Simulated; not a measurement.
# ZnAg2SnS4: levels at named points

Aim: the gap, band edges and levels at named points of ZnAg2SnS4.

Computed with an electronic-structure code (DFT PBEsol, scalar-relativistic, plane waves, PAW, unless a step's input says otherwise).

That is the level of the relaxation; later steps name their own.

2 further runs of the same task are left out: 2 set aside as unsound or not needed.

## Step 1: The system as given

The structure is tetragonal, space group I-4 (No. 82). Conventional cell: a = 5.716 Å, b = 5.716 Å, c = 10.911 Å, α = 90.00°, β = 90.00°, γ = 90.00°. Around Zn (site symmetry -4) lie 4 S at 2.32 Å. Ag (site symmetry -4) is surrounded by 4 S at 2.51 Å. Around Ag (site symmetry -4) lie 4 S at 2.50 Å. Sn (site symmetry -4) is surrounded by 4 S at 2.43 Å. S (site symmetry 1) has 1 Zn at 2.32 Å and 1 Sn at 2.43 Å and 2 Ag at 2.50 to 2.51 Å as nearest neighbours.

Coordinates:

```xyz
8
Lattice="-2.8578 2.8578 5.4557 2.8578 -2.8578 5.4557 2.8578 2.8578 -5.4557" Properties=species:S:1:pos:R:3 pbc="T T T"
Zn    2.8578    0.0000    2.7278
Ag    0.0000    0.0000    0.0000
Ag    0.0000    2.8578    2.7278
Sn    0.0000    0.0000    5.4557
S     4.1792    1.3877    1.4114
S     1.3877    1.5364   -1.4114
S    -1.3214    1.4701    6.8671
S     1.4701    1.3214    4.0443
```

It is the result of an earlier relaxation at this level (volume 22.28 Å³/atom; gap on the mesh: 0.37 eV).

## Step 2: Band edges over the whole zone

Input file input.yaml:

```yaml
crystal:
  lattice:
    - [-2.8577751076, 2.8577751076, 5.4556688464]
    - [2.8577751076, -2.8577751076, 5.4556688464]
    - [2.8577751076, 2.8577751076, -5.4556688464]
  atoms:
    - { symbol: Zn, position: [0.25, 0.75, 0.5] }
    - { symbol: Ag, position: [0.0, 0.0, 0.0] }
    - { symbol: Ag, position: [0.75, 0.25, 0.5] }
    - { symbol: Sn, position: [0.5, 0.5, 0.0] }
    - { symbol: S, position: [0.3721435259, 0.8605434643, 0.9739801646] }
    - { symbol: S, position: [0.1394565357, 0.1134367003, 0.5116000616] }
    - { symbol: S, position: [0.8865632997, 0.3981633614, 0.0260198354] }
    - { symbol: S, position: [0.6018366386, 0.6278564741, 0.4883999384] }
basis:
  ecutwfc: 420
kpoints:
  mp_grid: { grid: [10, 10, 10] }
  band_path: { path: [VBM, CBM], npoints: 2 }
hamiltonian:
  xc: pbesol
scf:
  occupations: { method: gaussian, width: 0.02 }
output:
  forces: true
  stress: true
  eigenvalues: true
```

The run is started by

```sh
$ dft run input.yaml --threads 8 --pin off --max-ram 22528MiB --backend cpu --events-out ev --progress --plain --runs-dir out
```

The program printed (excerpt; [...] marks lines left out):

```text
Warning: RAYON_NUM_THREADS=8 ignored (pool sized by the plan → 8); use --threads N
[...]
Pseudopotentials: kind: paw
Pseudopotential: Zn, paw, valence charge 12, recommended cutoff 420 eV (normal), Zn.paw
Pseudopotential: Ag, paw, valence charge 19, recommended cutoff 420 eV (normal), Ag.paw
Pseudopotential: Sn, paw, valence charge 14, recommended cutoff 420 eV (normal), Sn.paw
Pseudopotential: S, paw, valence charge 6, recommended cutoff 420 eV (normal), S.paw
Functional definition: PBEsol
[...]
Crystal: 8 atoms, lattice volume = 178.223 Å³
Basis set: ecut = 420 eV, 3491 PW (Γ), exchange–correlation on 96×96×96 points (8 copies of the dense FFT grid, shifted against one another)
Bands: 53, of which v1, the nominal top of the filled ones, is band 44 counted from 1 (43 counted from 0)
Symmetry: 4 space group operations
Space group: I-4 (ITA 82), of the structure as read, at distance tolerance 5.6e-5 Å
k-points: 144 of 1000 (time reversal used)
[...]
SCF iter   1: F=—  HF=-27817.905687 eV  |F-HF|=—  |Δ(HF+E_count)|=         —  Δρ=5.71e-3  dr2=7.15e-2  ethr=1.77e-3  ⟨swp⟩=6.8  Hψ=31430  notcnv=0  defer=16
[...]
SCF iter   8: F=-27817.886003 eV  HF=-27817.886003 eV  |F-HF|=3.72e-8  |Δ(HF+E_count)|=   1.88e-7  Δρ=3.73e-6  dr2=2.43e-8  ethr=1.14e-10  ⟨swp⟩=10.6  Hψ=34458  notcnv=0
[...]
NSCF: frozen V_eff on 36 k-points
NSCF: frozen V_eff on 36 k-points
NSCF: frozen V_eff on 15 k-points
NSCF: frozen V_eff on 3 k-points
NSCF: frozen V_eff on 5 k-points
NSCF: frozen V_eff on 3 k-points
NSCF: frozen V_eff on 3 k-points
NSCF: frozen V_eff on 3 k-points
NSCF: frozen V_eff on 3 k-points
SCF converged after 8 iterations
Free energy (F): -27817.886003 eV
[...]
E sigma→0 (E₀):  -27817.886003 eV
Fermi energy:    7.737684 eV
[...]
--- Forces (eV/Å), atoms counted from 1 ---
  atom   1  Zn    -0.00000000    -0.00000000     0.00000000
  atom   2  Ag    -0.00000000     0.00000000     0.00000000
  atom   3  Ag    -0.00000000    -0.00000000     0.00000000
  atom   4  Sn    -0.00000000    -0.00000000     0.00000000
  atom   5  S     -0.00403720    -0.00263904     0.00190752
  atom   6  S     -0.00263904     0.00403720    -0.00190752
  atom   7  S      0.00403720     0.00263904     0.00190752
  atom   8  S      0.00263904    -0.00403720    -0.00190752
[...]
--- Stress (GPa, compression-positive) ---
       -0.011252      -0.000000      -0.000000
        0.000000      -0.011252      -0.000000
       -0.000000      -0.000000      -0.022092
  P = ⅓ Tr σ = -0.0149 GPa (-0.149 kbar)
--- Band table (eV; the first three rows and the last of 144) ---
[...]
```

Run time: 47 s. Hardware: 8 threads of Arm Neoverse N1, shared host; peak memory 1.4 GiB.

## Step 3: Levels with PBEsol on the hybrid's mesh

Changes to input.yaml since step 2:

```diff
@@ -17,4 +17,15 @@
 kpoints:
-  mp_grid: { grid: [10, 10, 10] }
-  band_path: { path: [VBM, CBM], npoints: 2 }
+  mp_grid: { grid: [4, 4, 4] }
+  band_path:
+    path:
+      - [0.0, 0.0, 0.0]
+      - [0.0, 0.0, 0.5]
+      - [0.25, 0.25, 0.25]
+      - [0.0, 0.5, 0.0]
+      - [0.5, 0.5, -0.5]
+      - [0.3185962073, 0.6814037927, -0.3185962073]
+      - [-0.3185962073, 0.3185962073, 0.3185962073]
+      - [-0.1371924147, 0.1371924147, 0.5]
+      - [0.5, 0.5, -0.1371924147]
+    npoints: 1
 hamiltonian:
@@ -23,2 +34,3 @@
   occupations: { method: gaussian, width: 0.02 }
+  n_extra_bands: 7
 output:
```

The run is started by

```sh
$ dft run input.yaml --threads 8 --pin off --max-ram 22528MiB --backend cpu --events-out ev --progress --plain --runs-dir out
```

The program printed:

```text
Warning: RAYON_NUM_THREADS=8 ignored (pool sized by the plan → 8); use --threads N
scf.n_extra_bands = 7 over 44 filled bands (N_el = 88.0): the run solves 51 bands
Engine: dft, aarch64-unknown-linux-gnu
Pseudopotentials: kind: paw
Pseudopotential: Zn, paw, valence charge 12, recommended cutoff 420 eV (normal), Zn.paw
Pseudopotential: Ag, paw, valence charge 19, recommended cutoff 420 eV (normal), Ag.paw
Pseudopotential: Sn, paw, valence charge 14, recommended cutoff 420 eV (normal), Sn.paw
Pseudopotential: S, paw, valence charge 6, recommended cutoff 420 eV (normal), S.paw
Functional definition: PBEsol
  exchange = pbesol_x
  correlation = pbesol_c
Crystal: 8 atoms, lattice volume = 178.223 Å³
Basis set: ecut = 420 eV, 3491 PW (Γ), exchange–correlation on 96×96×96 points (8 copies of the dense FFT grid, shifted against one another)
Bands: 51, of which v1, the nominal top of the filled ones, is band 44 counted from 1 (43 counted from 0)
Symmetry: 4 space group operations
Space group: I-4 (ITA 82), of the structure as read, at distance tolerance 5.6e-5 Å
k-points: 14 of 64 (time reversal used)
Non-local potential: Zn, projectors of the file, l = 0: 2, l = 1: 2, l = 2: 3, l = 3: 1
Non-local potential: Ag, projectors of the file, l = 0: 3, l = 1: 2, l = 2: 2, l = 3: 1
Non-local potential: Sn, projectors of the file, l = 0: 2, l = 1: 2, l = 2: 2, l = 3: 2
Non-local potential: S, projectors of the file, l = 0: 2, l = 1: 2, l = 2: 2
PAW form: soft (Blöchl's): semilocal exchange-correlation on the pseudo side does not see the compensation charge
PAW frozen core: Zn, regenerated for the run's functional, and the local potential with it (the file was generated under x = pbe(κ = 0.804, μ = 0.2195149727645171), c = pbe(β = 0.06672455060314922))
PAW frozen core: Ag, regenerated for the run's functional, and the local potential with it (the file was generated under x = pbe(κ = 0.804, μ = 0.2195149727645171), c = pbe(β = 0.06672455060314922))
PAW frozen core: Sn, regenerated for the run's functional, and the local potential with it (the file was generated under x = pbe(κ = 0.804, μ = 0.2195149727645171), c = pbe(β = 0.06672455060314922))
PAW frozen core: S, regenerated for the run's functional, and the local potential with it (the file was generated under x = pbe(κ = 0.804, μ = 0.2195149727645171), c = pbe(β = 0.06672455060314922))
PAW one-centre angular grid: Zn, 590 points (default); XC on 64 Gauss nodes
PAW one-centre angular grid: Ag, 590 points (default); XC on 64 Gauss nodes
PAW one-centre angular grid: Sn, 590 points (default); XC on 64 Gauss nodes
PAW one-centre angular grid: S, 110 points (default); XC on 64 Gauss nodes
Initial density: superposition of atomic densities (neutral atoms: chi_scale 0, normalization atom), corrected by the library's trained network
Initial wavefunctions: pseudopotential atomic-orbital guess
Functional: x = pbesol(κ = 0.804, μ = 0.12345679012345678), c = pbesol(β = 0.046)
SCF iter   1: F=—  HF=-27817.899864 eV  |F-HF|=—  |Δ(HF+E_count)|=         —  Δρ=5.64e-3  dr2=6.96e-2  ethr=1.77e-3  ⟨swp⟩=7.8  Hψ=2986  notcnv=0
preconditioner: auto → Resta (q_TF=auto, 2.426 Å⁻¹)  ε∞=5.5  [insulator: Δε(μ)=0.319 eV  Ē_g=11.085 eV  σ=0.020 eV  W_gap=1.00  n_scr=36 (ndim 8)  ℏωp=23.6 eV  f_vac=0.053  D(μ)=0.00/eV (n_scr^D=0)  ε∞_Penn≈5.5]
SCF iter   2: F=—  HF=-27817.882702 eV  |F-HF|=—  |Δ(HF+E_count)|=   1.72e-2  Δρ=1.82e-3  dr2=8.57e-3  ethr=7.91e-5  ⟨swp⟩=2.1  Hψ=1302  notcnv=0  defer=28
SCF iter   3: F=—  HF=-27817.880812 eV  |F-HF|=—  |Δ(HF+E_count)|=   1.89e-3  Δρ=8.40e-4  dr2=1.43e-3  ethr=9.74e-6  ⟨swp⟩=2.0  Hψ=1142  notcnv=0  defer=28
SCF iter   4: F=—  HF=-27817.880660 eV  |F-HF|=—  |Δ(HF+E_count)|=   1.52e-4  Δρ=3.73e-4  dr2=2.51e-4  ethr=1.63e-6  ⟨swp⟩=2.0  Hψ=1045  notcnv=0  defer=28
SCF iter   5: F=—  HF=-27817.880678 eV  |F-HF|=—  |Δ(HF+E_count)|=   1.79e-5  Δρ=1.88e-4  dr2=7.87e-5  ethr=2.85e-7  ⟨swp⟩=2.0  Hψ=1049  notcnv=0  defer=28
SCF iter   6: F=—  HF=-27817.880697 eV  |F-HF|=—  |Δ(HF+E_count)|=   1.96e-5  Δρ=5.72e-5  dr2=4.63e-6  ethr=8.94e-8  ⟨swp⟩=2.0  Hψ=1061  notcnv=0  defer=28
SCF iter   7: F=—  HF=-27817.880704 eV  |F-HF|=—  |Δ(HF+E_count)|=   6.55e-6  Δρ=1.12e-5  dr2=2.90e-7  ethr=5.26e-9  ⟨swp⟩=2.0  Hψ=1190  notcnv=0  defer=28
SCF iter   8: F=-27817.880704 eV  HF=-27817.880704 eV  |F-HF|=3.92e-8  |Δ(HF+E_count)|=   1.70e-7  Δρ=3.89e-6  dr2=2.69e-8  ethr=1.14e-10  ⟨swp⟩=10.8  Hψ=3204  notcnv=0
SCF 1 converged in 8 iterations: F = -27817.880704 eV  dr2 = 2.69e-8
NSCF: frozen V_eff on 9 k-points
SCF converged after 8 iterations
Free energy (F): -27817.880704 eV
Harris-Foulkes:  -27817.880704 eV  (|F-HF|=3.92e-8)
Internal energy: -27817.880704 eV  (E = F + TS)
E sigma→0 (E₀):  -27817.880704 eV
Fermi energy:    7.738665 eV
--- Per-component energies (eV) ---
  E_band       = -881.142055
  E_kinetic    = 1800.512962
  E_local      = -10168.298418  (includes V_loc(G=0)·N_el)
  E_nonlocal   = 868.794363
  E_hartree    = 4592.290351
  E_xc         = -1263.235247
  E_vxc        = -963.378147  (∫ρ·V_xc dr)
  E_paw        = -15868.684434  (= ΣΔE_a)
  E_vpaw       = -1603.359475  (= ΣTr[D̂ρ^β])
  E_aug_tail   = 0.000240  (compensation charges beyond the density's cutoff)
  E_ewald      = -7781.235991
  E_core_change = 1.975470  (= ΣΔE_core)
  E_smearing   = -0.000000  (= −TS)
  E_closure    = -0.000000  (closes the sum)
  Σ components = -27817.880704   (vs F -27817.880704, Δ=0.00e0)
--- Forces (eV/Å), atoms counted from 1 ---
  atom   1  Zn    -0.00000000    -0.00000000     0.00000000
  atom   2  Ag    -0.00000000    -0.00000000     0.00000000
  atom   3  Ag     0.00000000    -0.00000000     0.00000000
  atom   4  Sn    -0.00000000    -0.00000000     0.00000000
  atom   5  S     -0.01007094     0.00056127    -0.00124525
  atom   6  S      0.00056127     0.01007094     0.00124525
  atom   7  S      0.01007094    -0.00056127    -0.00124525
  atom   8  S     -0.00056127    -0.01007094     0.00124525
  max |Σ_I F_I| component: 4.34e-17 eV/Å
--- Stress (GPa, compression-positive) ---
       -0.021070      -0.000000      -0.000000
        0.000000      -0.021070      -0.000000
       -0.000000      -0.000000      -0.033946
  P = ⅓ Tr σ = -0.0254 GPa (-0.254 kbar)
--- Band table (eV; the first three rows and the last of 14) ---
  k-point 0: bands = ["-83.0933", "-83.0923", "-46.6572", "-46.6286", "-46.6286", "-46.6176", "-46.6075", "-46.6075", "-14.2812", "-14.2778", "-14.2778", "-14.1954", "-14.1850", "-6.2943", "-4.9729", "-4.9729", "-4.9496", "-0.1382", "0.8059", "0.8517", "0.8517", "0.8886", "0.9846", "2.5153", "2.7428", "2.9047", "3.1908", "3.1908", "3.3779", "3.4594", "3.4594", "3.7301", "4.0554", "4.0554", "4.3028", "4.4072", "4.6844", "5.1408", "5.5664", "5.5664", "5.6770", "7.3598", "7.3598", "7.5527", "7.9247", "9.9799", "10.8572", "11.6982", "11.6982", "12.2481", "12.8770"]
  k-point 1: bands = ["-83.0933", "-83.0923", "-46.6571", "-46.6286", "-46.6286", "-46.6176", "-46.6075", "-46.6075", "-14.2814", "-14.2780", "-14.2778", "-14.1951", "-14.1849", "-6.0652", "-5.1505", "-5.0727", "-4.9797", "-0.0636", "0.8026", "0.8437", "0.8849", "0.9220", "0.9909", "2.0456", "2.6097", "2.8247", "3.0254", "3.1437", "3.3440", "3.5570", "3.6175", "3.8792", "4.0922", "4.2350", "4.4041", "4.7179", "4.9112", "5.0597", "5.5223", "5.8993", "6.0008", "6.3034", "6.9465", "7.2057", "9.0701", "10.8038", "10.9804", "11.3256", "11.8790", "12.6164", "12.7128"]
  k-point 2: bands = ["-83.0933", "-83.0923", "-46.6571", "-46.6286", "-46.6286", "-46.6176", "-46.6075", "-46.6075", "-14.2817", "-14.2782", "-14.2778", "-14.1948", "-14.1848", "-5.7545", "-5.3206", "-5.1269", "-5.1173", "-0.0724", "0.7872", "0.8496", "0.9412", "0.9558", "1.0012", "1.7814", "2.4270", "2.6671", "3.1767", "3.2363", "3.4702", "3.5537", "3.5967", "3.8212", "3.8757", "3.9247", "4.5106", "4.5542", "5.0261", "5.1258", "5.9585", "6.2327", "6.6308", "6.7662", "6.9472", "7.1073", "8.6909", "10.1465", "10.9173", "11.8478", "11.9608", "12.6614", "12.7944"]
  k-point 13: bands = ["-83.0933", "-83.0923", "-46.6571", "-46.6287", "-46.6287", "-46.6176", "-46.6075", "-46.6075", "-14.2813", "-14.2776", "-14.2776", "-14.1954", "-14.1850", "-5.8820", "-5.5044", "-4.9832", "-4.9832", "-0.1946", "0.8192", "0.8192", "0.8407", "0.9420", "1.2584", "1.9503", "2.9643", "2.9742", "3.2393", "3.2393", "3.4267", "3.4267", "3.6316", "4.1469", "4.2162", "4.2817", "4.2817", "4.4086", "4.6974", "4.8508", "6.1868", "6.2027", "6.2027", "6.2213", "6.5806", "6.5806", "9.4854", "10.1684", "10.1684", "10.4266", "11.1441", "11.4849", "12.0606"]
```

Run time: 5 s. Hardware: 8 threads of Arm Neoverse N1, shared host; peak memory 0.79 GiB.

Levels at named points, in eV from the top of the last band filled by count:

| point | band 42 | band 43 | band 44 | band 45 | band 46 | band 47 |
| --- | --- | --- | --- | --- | --- | --- |
| Γ | -0.19 | -0.19 | 0.00 | 0.37 | 2.43 | 3.30 |
| X | -0.79 | -0.61 | -0.45 | 1.14 | 2.59 | 3.36 |
| P | -0.88 | -0.67 | -0.64 | 1.38 | 3.11 | 3.18 |
| N | -1.40 | -1.03 | -0.49 | 1.86 | 3.38 | 3.49 |
| M | -1.33 | -0.97 | -0.97 | 1.93 | 2.62 | 2.62 |
| S | -1.48 | -0.72 | -0.47 | 1.88 | 2.81 | 3.33 |
| S_0 | -1.48 | -0.72 | -0.47 | 1.88 | 2.81 | 3.33 |
| R | -0.85 | -0.77 | -0.61 | 1.34 | 2.77 | 3.70 |
| G | -0.85 | -0.77 | -0.61 | 1.34 | 2.77 | 3.70 |

(Part 1 of 2 ends here.)
